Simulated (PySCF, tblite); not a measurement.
# C14H36Si14: electronic excitations, NMR shifts, part 2 of 2

tblite 0.8.0 and PySCF 2.14.0. Atoms count from 0. Earlier steps stand in the parts before.

## 4. NMR shifts: GIAO KT3/pcSseg-1

What the job is given:

```
{"job": {"kind": "nmr", "xc": "KT3", "basis": "pcSseg-1", "pop": false}, "charge": 0, "multiplicity": 1}
Si    -2.238658    -2.193276    -1.632800
Si    -0.696948    -1.296787     0.964477
C     -0.694029    -1.312594    -0.968750
Si    -3.817188    -1.310239     0.950856
C     -3.764237    -1.287235    -0.957037
C     -2.264576    -2.173019     1.610505
Si    -0.685977     0.494420    -1.615389
C     -0.646820     0.588978    -3.526857
Si    -3.801306     0.482053    -1.637717
Si    -2.239041     1.390280     0.955577
Si    -0.691107     0.552766     3.533672
C     -2.261038     1.347452    -0.952265
C     -0.687439     0.508310     1.628598
C     -3.761212     0.465207     1.618677
Si     0.848662    -2.205086    -1.616485
Si     2.426906    -1.285466     0.954684
C      2.368478    -1.284038    -0.955475
C      0.876159    -2.155198     1.612236
Si     0.898810     1.390493    -4.264562
Si     2.418994     0.502909    -1.620086
C      2.438252     0.570211    -3.530482
Si     3.972063     1.403483     0.961093
C      3.963351     1.380788    -0.932965
C      0.907359     1.314148     4.204711
Si     0.875650     1.384292     0.972648
Si     2.483845     0.518409     3.528756
C      0.866246     1.354586    -0.927713
C      2.440978     0.502162     1.626403
H     -2.271991    -2.202145    -3.111684
H     -2.267538    -3.620692    -1.246931
H     -5.044279    -2.006274     1.415809
H     -4.646165    -1.804872    -1.330497
H     -2.269659    -2.157447     2.696890
H     -2.261207    -3.218724     1.315910
H     -0.743525    -0.418161    -3.924295
H     -1.522178     1.131891    -3.874337
H     -3.824704     0.472569    -3.114810
H     -5.038210     1.188750    -1.245332
H     -2.269580     2.807926     1.409526
H     -0.840612    -0.784713     4.146151
H     -1.815430     1.356057     4.064632
H     -2.261752     2.375119    -1.312970
H     -4.667042     0.995123     1.338449
H     -3.732476     0.448820     2.704592
H      0.867960    -2.253421    -3.095835
H      0.875778    -3.626148    -1.204791
H      3.644453    -2.013294     1.406830
H      3.251747    -1.809699    -1.316556
H      0.880222    -2.144008     2.698252
H      0.883442    -3.199874     1.315079
H      0.912166     2.835353    -3.967308
H      0.907309     1.260054    -5.735068
H      2.524035    -0.441999    -3.918132
H      3.324310     1.099211    -3.873627
H      3.997240     2.800707     1.434895
H      5.199577     0.753430     1.459079
H      4.005294     2.397798    -1.313873
H      4.860307     0.887559    -1.298017
H      0.919565     2.373610     3.960449
H      0.907208     1.251616     5.289896
H      0.870056     2.816032     1.401056
H      2.623541    -0.837976     4.093352
H      3.646108     1.279137     4.032752
H      0.855590     2.386590    -1.275658
```

Level: GIAO KT3/pcSseg-1 NMR shielding, non-relativistic, gas phase.

The program printed:

```text
start: PBE on a coarse grid of 55521 points
cycle   1  E = -4604.4983315606  dE =  3.252e+00  |g| = 1.671e+00  |ddm| = 8.576e+00
cycle   2  E = -4603.0458658783  dE =  1.452e+00  |g| = 2.781e+00  |ddm| = 5.078e+00
cycle   3  E = -4605.0738160044  dE = -2.028e+00  |g| = 6.404e-01  |ddm| = 4.471e+00
cycle   4  E = -4605.1896257509  dE = -1.158e-01  |g| = 1.518e-01  |ddm| = 1.427e+00
cycle   5  E = -4605.1946370820  dE = -5.011e-03  |g| = 7.410e-02  |ddm| = 3.148e-01
cycle   6  E = -4605.1961193201  dE = -1.482e-03  |g| = 1.576e-02  |ddm| = 1.176e-01
cycle   7  E = -4605.1961830362  dE = -6.372e-05  |g| = 5.418e-03  |ddm| = 2.913e-02
final grid: 444806 points
cycle   8  E = -4649.7628736471  dE = -1.105e-01  |g| = 4.550e-01  |ddm| = 1.483e+00
cycle   9  E = -4649.7698921506  dE = -7.019e-03  |g| = 2.257e-01  |ddm| = 5.533e-01
cycle  10  E = -4649.7732256551  dE = -3.334e-03  |g| = 4.925e-02  |ddm| = 2.332e-01
cycle  11  E = -4649.7738813190  dE = -6.557e-04  |g| = 1.109e-02  |ddm| = 7.559e-02
cycle  12  E = -4649.7739145041  dE = -3.319e-05  |g| = 2.737e-03  |ddm| = 2.369e-02
cycle  13  E = -4649.7739197563  dE = -5.252e-06  |g| = 1.028e-03  |ddm| = 6.553e-03
cycle  14  E = -4649.7739163365  dE =  3.420e-06  |g| = 3.714e-04  |ddm| = 2.008e-03
cycle  15  E = -4649.7739172452  dE = -9.088e-07  |g| = 1.200e-04  |ddm| = 8.136e-04
cycle  16  E = -4649.7739172403  dE =  4.951e-09  |g| = 3.613e-05  |ddm| = 2.577e-04
converged SCF energy = -4649.7739172403

GIAO shielding tensors (ppm)
atom      isotropic    diamagn.    paramagn.     s11        s22        s33       span
  0 Si     410.866     886.146    -475.280    385.067    392.090    455.440     70.372
  1 Si     370.251     884.883    -514.632    359.310    364.479    386.965     27.656
  2 C      184.754     270.437     -85.684    172.889    186.691    194.682     21.793
  3 Si     385.354     884.307    -498.953    362.349    394.319    399.394     37.045
  4 C      194.567     264.231     -69.664    179.333    191.150    213.219     33.886
  5 C      181.024     262.410     -81.386    175.050    182.233    185.788     10.738
  6 Si     374.968     886.237    -511.269    362.006    371.424    391.472     29.466
  7 C      188.362     261.698     -73.336    179.697    189.814    195.576     15.880
  8 Si     411.043     884.679    -473.635    382.140    397.565    453.425     71.284
  9 Si     384.699     886.414    -501.715    360.277    391.925    401.894     41.617
 10 Si     408.485     887.592    -479.107    378.057    397.285    450.114     72.057
 11 C      182.496     265.184     -82.688    172.742    185.421    189.323     16.581
 12 C      187.133     271.765     -84.632    179.500    189.775    192.126     12.626
 13 C      187.290     263.669     -76.379    178.945    186.389    196.535     17.590
 14 Si     413.928     887.905    -473.976    384.446    395.104    462.235     77.789
 15 Si     383.524     886.409    -502.886    359.756    387.548    403.267     43.512
 16 C      185.300     267.232     -81.931    174.780    183.650    197.471     22.692
 17 C      180.390     264.890     -84.500    175.415    181.934    183.819      8.404
 18 Si     409.364     883.185    -473.821    378.111    401.164    448.816     70.705
 19 Si     372.773     885.134    -512.361    357.423    377.249    383.648     26.225
 20 C      187.192     259.980     -72.787    176.312    186.715    198.551     22.239
 21 Si     406.295     885.188    -478.893    369.597    399.976    449.311     79.714
 22 C      183.908     260.216     -76.308    175.148    183.203    193.372     18.224
 23 C      193.047     260.541     -67.494    184.865    186.805    207.472     22.608
 24 Si     392.043     889.107    -497.064    376.811    386.378    412.940     36.129
 25 Si     406.508     884.848    -478.340    377.621    394.978    446.924     69.303
 26 C      180.932     269.377     -88.445    176.035    181.990    184.771      8.737
 27 C      197.576     271.767     -74.191    187.992    198.154    206.582     18.590
 28 H       27.226      32.409      -5.182     23.341     25.973     32.365      9.024
 29 H       27.153      32.319      -5.167     23.788     24.580     33.090      9.302
 30 H       26.418      29.488      -3.069     22.390     23.046     33.819     11.430
 31 H       32.181      28.497       3.684     26.139     27.090     43.314     17.175
 32 H       31.401      36.040      -4.640     26.574     29.806     37.822     11.248
 33 H       31.362      34.940      -3.578     27.431     28.484     38.170     10.740
 34 H       31.256      36.410      -5.154     26.526     31.060     36.183      9.657
 35 H       31.644      34.324      -2.680     24.616     31.212     39.106     14.490
 36 H       27.084      30.806      -3.722     22.668     26.067     32.517      9.849
 37 H       27.038      30.335      -3.297     23.106     24.039     33.970     10.863
 38 H       26.498      34.307      -7.809     23.093     24.145     32.256      9.163
 39 H       27.194      34.157      -6.963     23.215     27.077     31.290      8.075
 40 H       27.083      32.353      -5.270     21.286     27.429     32.535     11.249
 41 H       31.932      36.978      -5.046     27.625     28.450     39.720     12.095
 42 H       31.467      32.133      -0.666     26.001     28.394     40.006     14.005
 43 H       31.671      34.534      -2.863     25.975     30.454     38.586     12.611
 44 H       27.287      34.884      -7.597     24.620     25.396     31.846      7.226
 45 H       27.171      33.737      -6.566     23.880     24.403     33.231      9.351
 46 H       26.495      33.847      -7.352     23.110     23.443     32.932      9.822
 47 H       32.108      34.706      -2.598     27.229     27.934     41.160     13.931
 48 H       31.161      37.853      -6.691     27.778     28.778     36.928      9.150
 49 H       31.290      36.655      -5.365     27.089     28.647     38.135     11.045
 50 H       27.609      31.059      -3.450     24.696     25.204     32.927      8.231
 51 H       27.131      27.616      -0.485     22.300     24.523     34.571     12.271
 52 H       31.476      33.685      -2.208     27.157     30.217     37.056      9.899
 53 H       31.832      29.888       1.943     25.563     29.619     40.313     14.750
 54 H       27.257      30.696      -3.439     22.709     25.728     33.333     10.623
 55 H       27.373      30.092      -2.719     22.612     25.596     33.912     11.300
 56 H       31.650      33.096      -1.446     26.936     29.265     38.749     11.813
 57 H       31.682      31.014       0.667     26.604     28.998     39.443     12.839
 58 H       31.311      34.099      -2.788     27.381     29.501     37.049      9.668
 59 H       32.042      27.462       4.580     26.001     27.839     42.285     16.283
 60 H       26.435      38.116     -11.681     23.638     24.738     30.929      7.290
 61 H       27.372      30.776      -3.403     23.917     25.749     32.451      8.534
 62 H       27.321      28.915      -1.595     22.169     25.945     33.849     11.680
 63 H       31.770      40.722      -8.952     27.759     29.358     38.191     10.432
```

Run time: 55 s. Hardware: 4 threads of Arm Neoverse V1, shared host; peak memory 2.5 GiB.

Shifts follow as δ = σ(reference) − σ, with reference shieldings (ppm) from runs at the same level and on the same kind of geometry: 1H TMS 31.76, 13C TMS 184.7, 29Si TMS 361.7. The references are single molecules in the gas phase.

| atoms | environment | σ (ppm) | δ (ppm) |
| --- | --- | --- | --- |
| C17 | carbon bonded to 2 Si, 2 H | 180.4 | 4.3 |
| C26 | carbon bonded to 3 Si, H | 180.9 | 3.8 |
| C5 | carbon bonded to 2 Si, 2 H | 181.0 | 3.7 |
| C11 | carbon bonded to 3 Si, H | 182.5 | 2.2 |
| C22 | carbon bonded to 2 Si, 2 H | 183.9 | 0.8 |
| C2 | carbon bonded to 4 Si | 184.8 | 0.0 |
| C16 | carbon bonded to 3 Si, H | 185.3 | -0.6 |
| C12 | carbon bonded to 4 Si | 187.1 | -2.4 |
| C20 | carbon bonded to 2 Si, 2 H | 187.2 | -2.5 |
| C13 | carbon bonded to 2 Si, 2 H | 187.3 | -2.6 |
| C7 | carbon bonded to 2 Si, 2 H | 188.4 | -3.6 |
| C23 | carbon bonded to 2 Si, 2 H | 193.0 | -8.3 |
| C4 | carbon bonded to 3 Si, H | 194.6 | -9.8 |
| C27 | carbon bonded to 4 Si | 197.6 | -12.9 |
| H30 | hydrogen on a silicon bonded to 3 C | 26.42 | 5.34 |
| H60 | hydrogen on a silicon bonded to 3 C | 26.44 | 5.32 |
| H46 | hydrogen on a silicon bonded to 3 C | 26.50 | 5.26 |
| H38 | hydrogen on a silicon bonded to 3 C | 26.50 | 5.26 |
| H37 | hydrogen on a silicon bonded to 2 C | 27.04 | 4.72 |
| H40 | hydrogen on a silicon bonded to 2 C | 27.08 | 4.68 |
| H36 | hydrogen on a silicon bonded to 2 C | 27.08 | 4.68 |
| H51 | hydrogen on a silicon bonded to 2 C | 27.13 | 4.63 |
| H29 | hydrogen on a silicon bonded to 2 C | 27.15 | 4.61 |
| H45 | hydrogen on a silicon bonded to 2 C | 27.17 | 4.59 |
| H39 | hydrogen on a silicon bonded to 2 C | 27.19 | 4.57 |
| H28 | hydrogen on a silicon bonded to 2 C | 27.23 | 4.53 |
| H54 | hydrogen on a silicon bonded to 2 C | 27.26 | 4.50 |
| H44 | hydrogen on a silicon bonded to 2 C | 27.29 | 4.47 |
| H62 | hydrogen on a silicon bonded to 2 C | 27.32 | 4.44 |
| H61 | hydrogen on a silicon bonded to 2 C | 27.37 | 4.39 |
| H55 | hydrogen on a silicon bonded to 2 C | 27.37 | 4.39 |
| H50 | hydrogen on a silicon bonded to 2 C | 27.61 | 4.15 |
| H48 | hydrogen on a carbon bonded to 2 Si | 31.16 | 0.60 |
| H34 | hydrogen on a carbon bonded to 2 Si | 31.26 | 0.50 |
| H49 | hydrogen on a carbon bonded to 2 Si | 31.29 | 0.47 |
| H58 | hydrogen on a carbon bonded to 2 Si | 31.31 | 0.45 |
| H33 | hydrogen on a carbon bonded to 2 Si | 31.36 | 0.40 |
| H32 | hydrogen on a carbon bonded to 2 Si | 31.40 | 0.36 |
| H42 | hydrogen on a carbon bonded to 2 Si | 31.47 | 0.29 |
| H52 | hydrogen on a carbon bonded to 2 Si | 31.48 | 0.28 |

Ring of atoms Si0, Si1, C2, Si3, C4, C5: NICS(0) -2.0, NICS(1) -2.1, NICS(1)zz 1.7 ppm (means of both faces).

Ring of atoms Si0, C2, C4, Si6, Si8, C11: NICS(0) -2.4, NICS(1) -2.0, NICS(1)zz 2.1 ppm (means of both faces).

Ring of atoms Si1, C2, Si6, Si9, C11, C12: NICS(0) -2.1, NICS(1) -2.0, NICS(1)zz -3.4 ppm (means of both faces).

## 5. What came out

What follows sums up all 2 parts.

| quantity | value |
| --- | --- |
| lowest singlet (PBE0/def2-SVP) | 6.10 eV (203 nm), f = 0.000 |
| brightest single state of those computed | state 6, 6.53 eV, f = 0.005 |
| lowest triplet | 5.96 eV |
| 13C shifts against TMS (KT3/pcSseg-1) | 4.3, 3.8, 3.7, 2.2, 0.8, 0.0, -0.6, -2.4, -2.5, -2.6, -3.6, -8.3, -9.8, -12.9 ppm |
| 1H shifts against TMS (KT3/pcSseg-1) | 5.34, 5.32, 5.26, 5.26, 4.72, 4.68, 4.68, 4.63, 4.61, 4.59, 4.57, 4.53, 4.50, 4.47 ppm and more |
| 29Si shifts against TMS (KT3/pcSseg-1) | -8.6, -11.1, -13.3, -21.9, -23.0, -23.7, -30.4, -44.6, -44.8, -46.8, -47.7, -49.2, -49.4, -52.3 ppm |

In words: The first singlet state (HOMO→LUMO 0.97) lies at 6.10 eV and is dark; of the 6 states computed, the strongest absorption comes from state 6 at 6.53 eV (the last computed, so partners may be missing). The lowest triplet lies 0.15 eV below the lowest singlet. The basis of PBE0/def2-SVP has no diffuse functions, so Rydberg states are missing and the high states are unreliable.
